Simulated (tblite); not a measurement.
**C3H4AlBr (SMILES CC#[C][AlH][Br]): GFN2-xTB**

What is the energy difference between two shapes of C3H4AlBr at GFN2-xTB? 

The calculation is run with tblite 0.8.0.

9 further runs of the same task are left out: 1 that didn't finish, 8 set aside as unsound or not needed.

### 1 Starting point

C3H4AlBr has 9 atoms, charge 0, and is taken as a singlet. As SMILES, `CC#[C][AlH][Br]`. Geometry: a GFN2-xTB relaxation, a rough one for these elements and not checked as a minimum.

Bond lengths: C1–C2 1.444 Å, C2–C3 1.217 Å, C3–Al4 1.924 Å, Al4–Br5 2.255 Å, C1–H6 1.090 Å, C1–H7 1.090 Å, C1–H8 1.090 Å, Al4–H9 1.532 Å. Some angles: C1–C2–C3 179.3°, C2–C3–Al4 177.6°, C3–Al4–Br5 123.7°, C2–C1–H6 110.0°, C2–C1–H7 110.0°, C2–C1–H8 110.0°, C3–Al4–H9 122.5°, Br5–Al4–H9 113.7°, H6–C1–H7 109.0°, H6–C1–H8 109.0°.

### 2 Energy and one-electron properties at GFN2-xTB

molecule.xyz

```xyz
9

C      0.325640    -2.008310    -0.482770
C      0.110630    -0.631980    -0.101650
C     -0.058590     0.526460     0.229940
Al    -0.395280     2.358000     0.713270
Br    -0.495270     4.047580    -0.776100
H     -0.131060    -2.673770     0.250290
H      1.394150    -2.218230    -0.534790
H     -0.120000    -2.197790    -1.459470
H     -0.630210     2.798030     2.161280
```

xtb_job.py

```python
import json
import numpy as np
from tblite.interface import Calculator
from tblite.interface import symbols_to_numbers

symbols = list(map(str, np.loadtxt("molecule.xyz", skiprows=2, usecols=0, dtype=str, ndmin=1)))
numbers = np.array(symbols_to_numbers(symbols))
positions = np.loadtxt("molecule.xyz", skiprows=2, usecols=(1, 2, 3), ndmin=2) / 0.529177210903

tb = Calculator("GFN2-xTB", numbers, positions, charge=0, uhf=0)
tb.set("verbosity", 0)
tb.add("bond-orders")
tb.add("molecular-multipoles")
result = tb.singlepoint()

thr = 0.1
print(f"E(total): {result.get('energy') * 27.211386:.8f} eV")
eps = np.atleast_2d(result.get("orbital-energies")) * 27.211386
occ = np.atleast_2d(result.get("orbital-occupations"))
filled = occ.sum(axis=0) if eps.shape[0] == 1 else occ[0]
homo = np.nonzero(filled > 0.5)[0].max()
print("  MO   occupation   energy/eV")
for i in range(max(0, homo - 4), min(eps.shape[1], homo + 5)):
    print(f"{i + 1:4d} {filled[i]:10.4f} {eps[0, i]:12.4f}")
mu = result.get("dipole") * 2.541746
print(f"dipole: {np.linalg.norm(mu):.4f} D, components " + " ".join(f"{c:.4f}" for c in mu))
q = result.get("charges")
print("atom     charge    atomic energy/Eh")
for i, (s, e) in enumerate(zip(symbols, result.get("energies"))):
    print(f"{s:<2}{i + 1:<3} {q[i]:9.4f} {e:14.6f}")
bo = result.get("bond-orders")
bo = bo[..., 0] if bo.ndim == 3 else bo
print("Wiberg-Mayer bond orders above {}:".format(thr))
for i in range(len(symbols)):
    for k in range(i):
        if bo[i, k] > thr:
            print(f"  {symbols[k]}{k + 1}-{symbols[i]}{i + 1}  {bo[i, k]:.3f}")
print("traceless quadrupole (xx xy yy xz yz zz, e bohr^2):", np.round(result.get("quadrupole"), 4))
out = {k: np.asarray(result.get(k)).tolist() for k in ("energy", "gradient", "charges", "dipole", "orbital-energies", "orbital-occupations", "bond-orders", "energies", "quadrupole")}
out.update(symbols=symbols, positions=(positions * 0.529177210903).tolist())
json.dump(out, open("results.json", "w"))
```

Command:

```bash
$ python xtb_job.py
```

Standard output:

```text
E(total): -370.60588417 eV
  MO   occupation   energy/eV
   9     2.0000     -11.7983
  10     2.0000     -11.7395
  11     2.0000     -11.4816
  12     2.0000     -11.3480
  13     2.0000     -11.3301
  14     0.0000      -6.4184
  15     0.0000      -6.1351
  16     0.0000      -5.9598
  17     0.0000      -4.9464
dipole: 5.1353 D, components 0.5145 -4.8581 1.5828
atom     charge    atomic energy/Eh
C 1     -0.0914      -2.196826
C 2      0.0060      -2.093057
C 3     -0.1654      -2.096171
Al4      0.3782      -1.085478
Br5     -0.1764      -4.187224
H 6      0.0611      -0.483501
H 7      0.0618      -0.483259
H 8      0.0626      -0.482951
H 9     -0.1365      -0.511049
Wiberg-Mayer bond orders above 0.1:
  C1-C2  1.074
  C2-C3  2.683
  C2-Al4  0.190
  C3-Al4  1.031
  Al4-Br5  1.322
  C1-H6  0.958
  C1-H7  0.958
  C1-H8  0.958
  Al4-H9  0.884
traceless quadrupole (xx xy yy xz yz zz, e bohr^2): [ 12.573    4.3505 -14.8545  -1.7997  24.0602   2.2815]
```

Wall time 0.12 s (1 thread of Arm Neoverse V2, shared host).

Atomic charges (e):

```tsv
atom	Mulliken
C1	-0.091
C2	+0.006
C3	-0.165
Al4	+0.378
Br5	-0.176
H6	+0.061
H7	+0.062
H8	+0.063
H9	-0.137
```

### 3 The distorted shape: a single-point energy at GFN2-xTB

job.py

```python
import json
import numpy as np
from ase import Atom, Atoms
from tblite.ase import TBLite
from ase.units import Debye

system = Atoms([
    Atom("C", (0.331677, -1.967291, -0.518198)),
    Atom("C", (0.189638, -0.597574, -0.115053)),
    Atom("C", (-0.018914, 0.452848, 0.274323)),
    Atom("Al", (-0.420257, 2.354208, 0.717706)),
    Atom("Br", (-0.553160, 4.119740, -0.844291)),
    Atom("H", (-0.127051, -2.638125, 0.244161)),
    Atom("H", (1.328662, -2.383975, -0.620197)),
    Atom("H", (-0.074277, -2.193294, -1.408721)),
    Atom("H", (-0.664530, 2.810940, 2.110437)),
])
start = system.get_positions()

system.calc = TBLite(method="GFN2-xTB")
print(f"Energy: {system.get_potential_energy():.6f} eV")
print(f"Dipole: {np.linalg.norm(system.get_dipole_moment()) / Debye:.4f} D")
print("Charges:", np.round(system.get_charges(), 4))
json.dump(dict(energy=system.get_potential_energy(), forces=system.get_forces().tolist(), dipole=system.get_dipole_moment().tolist(), charges=system.get_charges().tolist(),
               symbols=system.get_chemical_symbols(), start=start.tolist(), final=system.positions.tolist()), open("results.json", "w"))
```

Command:

```bash
$ python job.py
```

Standard output:

```text
------------------------------------------------------------
  cycle        total energy    energy error   density error
------------------------------------------------------------
      1     -13.37287560161  -1.3648720E+01   5.6580112E-01
      2     -13.54984994380  -1.7697434E-01   5.8845945E-01
      3     -13.58451304801  -3.4663104E-02   4.2016653E-01
      4     -13.55949194515   2.5021103E-02   1.1607406E-01
      5     -13.58630195326  -2.6810008E-02   3.6831048E-02
      6     -13.59130417694  -5.0022237E-03   2.3245263E-02
      7     -13.59222057576  -9.1639881E-04   1.2505882E-02
      8     -13.59227105688  -5.0481119E-05   1.2791937E-02
      9     -13.59238136108  -1.1030421E-04   4.3216909E-03
     10     -13.59236232551   1.9035568E-05   5.2176298E-03
     11     -13.59244282115  -8.0495639E-05   1.4090564E-03
     12     -13.59244249364   3.2751589E-07   6.4908214E-04
     13     -13.59244337636  -8.8272558E-07   1.0468808E-04
     14     -13.59244339920  -2.2838762E-08   3.9982143E-05
     15     -13.59244340501  -5.8051288E-09   4.4784390E-06
------------------------------------------------------------

 total:                                   0.004 sec
Energy: -369.869225 eV
Dipole: 5.0150 D
Charges: [-0.1     0.0176 -0.1654  0.3998 -0.2033  0.0499  0.0535  0.0693 -0.1215]
```

It took 0.14 s on 1 thread of Arm Neoverse V2, shared host.

### 4 Results

At GFN2-xTB:

```
                                 quantity         value
                first shape: total energy  -13.61952 Eh
               first shape: dipole moment        5.14 D
                 first shape: HOMO energy     -11.33 eV
                 first shape: LUMO energy      -6.42 eV
               first shape: HOMO–LUMO gap       4.91 eV
    first shape: largest force on an atom    0.023 eV/Å
            distorted shape: total energy  -13.59244 Eh
           distorted shape: dipole moment        5.01 D
distorted shape: largest force on an atom   10.637 eV/Å
   energy change with the atoms displaced      0.737 eV
```

**Reading.** With the atoms displaced the energy rises by 0.74 eV (71.1 kJ/mol). Mulliken charges (distorted shape) run from -0.20 on Br5 to +0.40 on Al4.
